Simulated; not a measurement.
# BaTe: a line through an energy map

Method: DFT PBE, scalar-relativistic, plane waves, PAW.

### 1 The starting structure

Symmetry: Fm-3m, No. 225, cubic system. The conventional cell has a = 7.065 Å, b = 7.065 Å, c = 7.065 Å, α = 90.00°, β = 90.00°, γ = 90.00°. Around Ba (site symmetry m-3m) lie 6 Te at 3.53 Å. Te (site symmetry m-3m) is surrounded by 6 Ba at 3.53 Å.

Structure file:

```xyz
2
Lattice="0.0000 3.5323 3.5323 3.5323 0.0000 3.5323 3.5323 3.5323 0.0000" Properties=species:S:1:pos:R:3 pbc="T T T"
Ba    0.0000    0.0000    0.0000
Te    3.5323    3.5323    3.5323
```

This cell was relaxed beforehand with the same method: volume 44.07 Å³/atom, gap on the mesh 1.66 eV.

### 2 What is varied

The energy is mapped over a normal mode and a strain (zone-centre modes of the cell shown) (x along [1 0 0], y along [0 1 0], z along [0 0 1] of the conventional cell).

- amplitude of mode 5 (88 cm⁻¹), largest displacement in the unstrained cell: 11 values from −0.206 to 0.206 Å
- equal normal strain along x, y and z: 7 values from −2.50 to 2.50 %

Nothing else is relaxed (the pattern is fixed in fractional coordinates). Energies count from the relaxed high-symmetry cell. Points are written as (first, second).

The modes come from a phonon run on the reference cell, made beforehand.

The patterns, per unit of each coordinate (Å):

| atom | x1 | y1 | z1 |
| --- | --- | --- | --- |
| Ba1 | 0.000 | 0.929 | 0.000 |
| Te2 | 0.000 | -1.000 | 0.000 |

### 3 Point (−0.206 Å, −2.50 %)

File input.yaml:

```yaml
crystal:
  lattice:
    - [0.0, 3.4439495275, 3.4439495275]
    - [3.4439495275, 0.0, 3.4439495275]
    - [3.4439495275, 3.4439495275, 0.0]
  atoms:
    - { symbol: Ba, position: [-0.0270944166, 0.0270944166, -0.0270944166] }
    - { symbol: Te, position: [0.529159835, 0.470840165, 0.529159835] }
basis:
  ecutwfc: 420
kpoints:
  mp_grid: { grid: [8, 8, 8] }
hamiltonian:
  xc: pbe
scf:
  occupations: { method: gaussian, width: 0.05 }
output:
  forces: true
  stress: true
  eigenvalues: true
```

Command:

```sh
$ dft run input.yaml --threads 1 --pin off --max-ram 2048MiB --backend cpu --events-out ev --progress --plain --runs-dir out
```

**Question.** How long does this run take on 1 thread of Arm Neoverse V2, shared host, and how much memory does it need?

About 7.6 s, with a peak of 0.4 GiB.
